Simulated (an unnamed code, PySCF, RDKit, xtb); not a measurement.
# Which structure has the formula GeNHO+?, part 2 of 2

Task: start from the formula GeNHO+ (charge +1, odd number of electrons), draw up candidate structures, narrow them down in stages, and characterise the one that lies lowest at 200 K.

xtb, the unnamed code and PySCF; isolated molecules.

### 13 Frequencies after a tight-binding relaxation (GFN2-xTB)

File start.xyz:

```xyz
4
c983
Ge    -0.813736     0.825761     1.510022
N      0.430107     0.885061     0.092411
O      0.923322     0.034413     0.984677
H      0.986846     1.043946    -0.762280
```

Started as:

```console
xtb start.xyz --gfn 2 --ohess tight --chrg 1 --uhf 1
```

The program printed, shortened:

```text
* xtb version 6.7.1
[...]
          :  # basis functions                  19          :
[...]
          :  # electrons                        15          :
[...]
          :  Hamiltonian                  GFN2-xTB          :
[...]
          :  net charge                          1          :
          :  unpaired electrons                  1          :
[...]
   *** convergence criteria satisfied after 16 iterations ***
[...]
   *** GEOMETRY OPTIMIZATION CONVERGED AFTER 7 ITERATIONS ***
[...]
   *** convergence criteria satisfied after 3 iterations ***
[...]
         ::                     SUMMARY                     ::
         :::::::::::::::::::::::::::::::::::::::::::::::::::::
         :: total energy              -8.889131892434 Eh    ::
         :: gradient norm              0.000035742836 Eh/a0 ::
         :: HOMO-LUMO gap              2.518946747904 eV    ::
         ::.................................................::
         :: SCC energy                -8.915334869679 Eh    ::
         :: -> isotropic ES            0.098624234734 Eh    ::
         :: -> anisotropic ES         -0.006869653506 Eh    ::
         :: -> anisotropic XC          0.005704276541 Eh    ::
         :: -> dispersion             -0.001304922076 Eh    ::
         :: repulsion energy           0.026202977244 Eh    ::
         :: add. restraining           0.000000000000 Eh    ::
         :: total charge               1.000000000000 e     ::
         :::::::::::::::::::::::::::::::::::::::::::::::::::::
[...]
         8        1.0000           -0.6533159             -17.7776 (HOMO)
         9                         -0.5607462             -15.2587 (LUMO)
[...]
     #   Z          covCN         q      C6AA      α(0)
     1  32 Ge       1.589     0.694   238.856    32.361
     2   7 N        2.606     0.031    20.724     6.761
Molecule has the following symmetry elements: (sigma)
It seems to be the Cs point group
     3   8 O        1.681    -0.060    15.286     5.278
     4   1 H        0.859     0.336     0.617     1.230
[...]
          | TOTAL ENERGY               -8.889131892435 Eh   |
          | TOTAL ENTHALPY             -8.869215197355 Eh   |
          | TOTAL FREE ENERGY          -8.900247115308 Eh   |
          | GRADIENT NORM               0.000035772823 Eh/α |
[...]
```

### 14 Electronic excitations (TD-PBE0/def2-SVPD)

File run.py:

```python
from pyscf import gto, dft, tdscf

system = gto.M(
    atom='''
Ge  -0.813736   0.825761   1.510022
N    0.430107   0.885061   0.092411
O    0.923322   0.034413   0.984677
H    0.986846   1.043946  -0.762280
''',
    charge=1,
    max_memory=1860,
    verbose=3,
    basis='def2-svpd',
    spin=1,
)

calc0 = dft.UKS(system, xc='pbe0')
calc0 = calc0.density_fit(auxbasis='def2-universal-jkfit')
calc0.grids.level = 2
calc0.max_cycle = 100
calc0.kernel()
if not calc0.converged:
    calc0 = calc0.newton().run(calc0.mo_coeff, calc0.mo_occ)

e_final = calc0.e_tot
print('E = %.10f Eh' % e_final)

td = calc0.TDA()
td.nstates = 5
td.kernel()
td.analyze()
roots = td.e * 27.211386
osc = td.oscillator_strength()
print('state   eV      nm      f')
for i, (w, f) in enumerate(zip(roots, osc), 1):
    print('%3d %9.4f %8.1f %9.5f' % (i, w, 1239.842 / w, f))
```

Started as:

```console
OMP_NUM_THREADS=1 python run.py
```

The program printed:

```text
WARN: HOMO -0.21792240012576 >= LUMO -0.21792240012576

converged SCF energy = -2206.4571376568  <S^2> = 0.76192041  2S+1 = 2.0118851
E = -2206.4571376568 Eh
Excitation energies (eV)
[3.2918053  3.38882808 4.46595301 4.48474782 4.78497038]

** Excitation energies and oscillator strengths **
state   eV      nm      f
  1    3.2918    376.6   0.00361
  2    3.3888    365.9   0.00008
  3    4.4660    277.6   0.00037
  4    4.4847    276.5   0.00003
  5    4.7850    259.1   0.00007
```

The roots found:

| excited state | energy (eV) | strength |
| --- | --- | --- |
| 1 | 3.292 | 0.0036 |
| 2 | 3.389 | 0.0001 |
| 3 | 4.466 | 0.0004 |
| 4 | 4.485 | 0.0000 |
| 5 | 4.785 | 0.0001 |

### 15 One electron fewer at the same geometry (PBE0/def2-TZVPD)

File input.yaml:

```yaml
basis:
  gaussian:
    orbitals: def2-TZVPD
crystal:
  periodic: [false, false, false]
  atoms:
    - symbol: Ge
      position_ang: [-0.813736, 0.825761, 1.510022]
    - symbol: "N"
      position_ang: [0.430107, 0.885061, 0.092411]
    - symbol: O
      position_ang: [0.923322, 0.034413, 0.984677]
    - symbol: H
      position_ang: [0.986846, 1.043946, -0.762280]
total_charge: 2
hamiltonian:
  xc: {name: PBE0}
```

Started as:

```console
dft run input.yaml --threads 1 --pin off --max-ram 2610MiB --events-out events.jsonl --progress --plain --runs-dir runs
```

The program printed:

```text
Warning: RAYON_NUM_THREADS=1 ignored (pool sized by the plan → 1); use --threads N
Functional definition: PBE0
  name "PBE0"
  parameter a = 0.25
  parameter kappa = 0.804
  parameter beta = 0.06672455060314922
  exchange = (1 - a)*pbe_x(kappa = kappa, mu = beta*pi^2/3) + a*exact_x
  correlation = pbe_c(beta = beta)
840 factors; their error is unknown
mean field evaluation 1: about -59976.8480 eV, gradient 1.5e2 eV
mean field evaluation 2: about -59617.2587 eV, gradient 3.3e2 eV
mean field evaluation 4: about -60020.2134 eV, gradient 8.9e1 eV
mean field evaluation 8: about -60035.0847 eV, gradient 2.3e-1 eV
mean field evaluation 16: about -60035.3228 eV, gradient 2.2e-4 eV
mean field evaluation 32: about -60029.2061 eV, gradient 7.1e-5 eV
mean field -60035.32283147 eV, -2206.2574206530 hartree, gradient 4.5e-5 eV, S^2 0.000000; 2 other end points of the search recorded, 0 dependent functions left out
reference -60035.32285045 eV, -2206.2574213506 hartree; 23, 23 occupied and 117, 117 virtual orbitals, 840 factors
Total energy: -60035.32285045 eV, -2206.2574213506 hartree
```

It took 16 s on 1 thread of Intel Xeon at 2.50GHz (Skylake/Cascade Lake), shared host.

Difference from the parent: 16.62 eV. Only this spin of the product was run; a higher spin can lie lower.

### 16 One electron more at the same geometry (PBE0/def2-TZVPD)

File input.yaml:

```yaml
crystal:
  periodic: [false, false, false]
  atoms:
    - {symbol: Ge, position_ang: [-0.813736, 0.825761, 1.510022]}
    - {symbol: "N", position_ang: [0.430107, 0.885061, 0.092411]}
    - {symbol: O, position_ang: [0.923322, 0.034413, 0.984677]}
    - {symbol: H, position_ang: [0.986846, 1.043946, -0.762280]}
basis:
  gaussian:
    orbitals: def2-TZVPD
scf:
  lower_state_search: off
hamiltonian:
  xc: pbe0
magnetization:
  spin_polarized: false
  initial_magnetization: 0
```

Started as:

```console
dft run input.yaml --threads 1 --pin off --max-ram 2610MiB --events-out events.jsonl --progress --plain --runs-dir runs
```

The program printed, shortened:

```text
Warning: RAYON_NUM_THREADS=1 ignored (pool sized by the plan → 1); use --threads N
Functional definition: PBE0
  name "PBE0"
[...]
840 factors; their error is unknown
[...]
mean field -60058.80671124 eV, -2207.1204373168 hartree, gradient 2.8e-7 eV, S^2 0.000000; 0 other end points of the search recorded, 0 dependent functions left out
reference -60058.80674111 eV, -2207.1204384143 hartree; 24, 24 occupied and 116, 116 virtual orbitals, 840 factors
Total energy: -60058.80674111 eV, -2207.1204384143 hartree
Checks for a lower state left out: stability, starts, cluster_reference, orbital_swaps, neighbouring_geometries, increment
```

It took 5.4 s on 1 thread of Intel Xeon at 2.50GHz (Skylake/Cascade Lake), shared host.

Parent less the species with the added electron: 6.86 eV.

### 17 The quartet at the same geometry (PBE0/def2-TZVPD)

File input.yaml:

```yaml
crystal:
  periodic: [false, false, false]
  atoms:
    - {symbol: Ge, position_ang: [-0.813736, 0.825761, 1.510022]}
    - {symbol: N, position_ang: [0.430107, 0.885061, 0.092411]}
    - {symbol: O, position_ang: [0.923322, 0.034413, 0.984677]}
    - {symbol: H, position_ang: [0.986846, 1.043946, -0.762280]}
basis:
  gaussian: {orbitals: def2-TZVPD}
total_charge: 1
magnetization: {spin_polarized: true, initial_magnetization: 3}
hamiltonian: {xc: pbe0}
```

Started as:

```console
dft run input.yaml --threads 1 --pin off --max-ram 2610MiB --events-out events.jsonl --progress --plain --runs-dir runs
```

The program printed:

```text
Warning: RAYON_NUM_THREADS=1 ignored (pool sized by the plan → 1); use --threads N
Functional definition: PBE0
  name "PBE0"
  parameter a = 0.25
  parameter kappa = 0.804
  parameter beta = 0.06672455060314922
  exchange = (1 - a)*pbe_x(kappa = kappa, mu = beta*pi^2/3) + a*exact_x
  correlation = pbe_c(beta = beta)
840 factors; their error is unknown
mean field evaluation 1: about -60009.3764 eV, gradient 8.3e1 eV
mean field evaluation 2: about -59702.4141 eV, gradient 2.1e2 eV
mean field evaluation 4: about -60034.7697 eV, gradient 5.5e1 eV
mean field evaluation 8: about -60047.2779 eV, gradient 8.1e-1 eV
mean field evaluation 16: about -60047.5407 eV, gradient 4.2e-2 eV
mean field evaluation 32: about -60047.5408 eV, gradient 1.1e-5 eV
mean field evaluation 64: about -60047.4475 eV, gradient 3.0e-2 eV
mean field -60047.54076411 eV, -2206.7064213959 hartree, gradient 1.1e-5 eV, S^2 3.767121; 5 other end points of the search recorded, 0 dependent functions left out
reference -60047.54079139 eV, -2206.7064223985 hartree; 25, 22 occupied and 115, 118 virtual orbitals, 840 factors
Total energy: -60047.54079139 eV, -2206.7064223985 hartree
```

Run time: 78 s. Hardware: 1 thread of Intel Xeon at 2.50GHz (Skylake/Cascade Lake), shared host.

It lies 4.40 eV above the doublet.

### 18 Stability of the SCF solution (PBE0/def2-SVP)

start.xyz: that of step 13 with these lines changed.

```diff
@@ -1,3 +1,3 @@
 4
-c983
+GeHNO
 Ge    -0.813736     0.825761     1.510022
```

File input.py:

```python
# [NH+]1=[Ge][O]1
from pyscf import gto, dft

mol = gto.M(
    atom='start.xyz',
    charge=1,
    verbose=3,
    max_memory=1860,
    spin=1,
    basis='def2-svp',
)

mf = dft.UKS(mol)
mf.xc = 'pbe0'
mf = mf.density_fit(auxbasis='def2-universal-jkfit')
mf.grids.level = 3
mf.max_cycle = 100
mf.kernel()
if not mf.converged:
    mf = mf.newton().run(mf.mo_coeff, mf.mo_occ)

e_final = mf.e_tot
print('E(%s) = %.9f' % ('PBE0', e_final))
mo_i, mo_e, stable_i, stable_e = mf.stability(internal=True, external=True, return_status=True)
print('stable: internal', stable_i, 'external', stable_e)
```

Started as:

```console
OMP_NUM_THREADS=1 python input.py
```

The program printed:

```text
WARN: HOMO -0.21698586871058 >= LUMO -0.21698586871058

converged SCF energy = -2206.4468665016  <S^2> = 0.7616335  2S+1 = 2.0115999
E(PBE0) = -2206.446866502
<class 'pyscf.df.df_jk.DFUKS'> wavefunction is stable in the internal stability analysis
<class 'pyscf.df.df_jk.DFUKS'> wavefunction is stable in the real -> complex stability analysis
<class 'pyscf.df.df_jk.DFUKS'> wavefunction has an UHF/UKS -> GHF/GKS instability
stable: internal True external False
```

The stability test raises a flag; for an open shell a flag towards a general spinor solution can be the free rotation of the spin.

### 19 Outcome

This closing draws on all 2 parts.

| quantity | value |
| --- | --- |
| lowest structure found | [NH]1[O][Ge]1 ‡, doublet, Cs |
| next finalist | [NH][O+]=[Ge], doublet, 16.6 kcal/mol higher in G |
| share at equilibrium, among the finalists | 100.0 % |
| funnel | 16 starts, 10 minima at GFN2-xTB, 4 screening runs, 3 relaxed, 3 ranked |
| harmonic wavenumbers, lowest and highest (r2SCAN-D4/def2-SVP) | 345 and 3434 cm⁻¹ |
| rotational constants, same geometry | 1.155, 0.2252, 0.1885 cm⁻¹ |
| HOMO energy (highest over α and β) (PBE0/def2-TZVPD) | -13.94 eV |
| LUMO energy (lowest over α and β) (PBE0/def2-TZVPD) | -9.26 eV |
| lowest excitation (TD-PBE0/def2-SVPD) | 3.29 eV (f = 0.004) |
| vertical ionisation energy (to the singlet ion of charge +2) | 16.62 eV |
| vertical recombination energy (electron added) | 6.86 eV |
| vertical quartet less doublet | +4.40 eV |

What this shows: `[NH]1[O][Ge]1` ‡ comes out lowest. The margin of 16.6 kcal/mol over the next finalist is beyond the usual error of the last level; it says nothing of structures that weren't ranked. GFN2-xTB, HF/STO-3G, r2SCAN-D4/def2-SVP, r2SCAN-D4/def2-SVP, relaxed, HF/def2-TZVP and MP2/def2-TZVP already put its bonding pattern lowest among the structures in one piece. The stability test raises a flag; for an open shell a flag towards a general spinor solution can be the free rotation of the spin. The search is not exhaustive (a finite list of starts, one conformer a finalist), so a lower isomer can't be ruled out.

‡ marks the bonded skeleton alone, with all bonds drawn single: no Lewis structure was assigned that passes a check against the bond lengths.
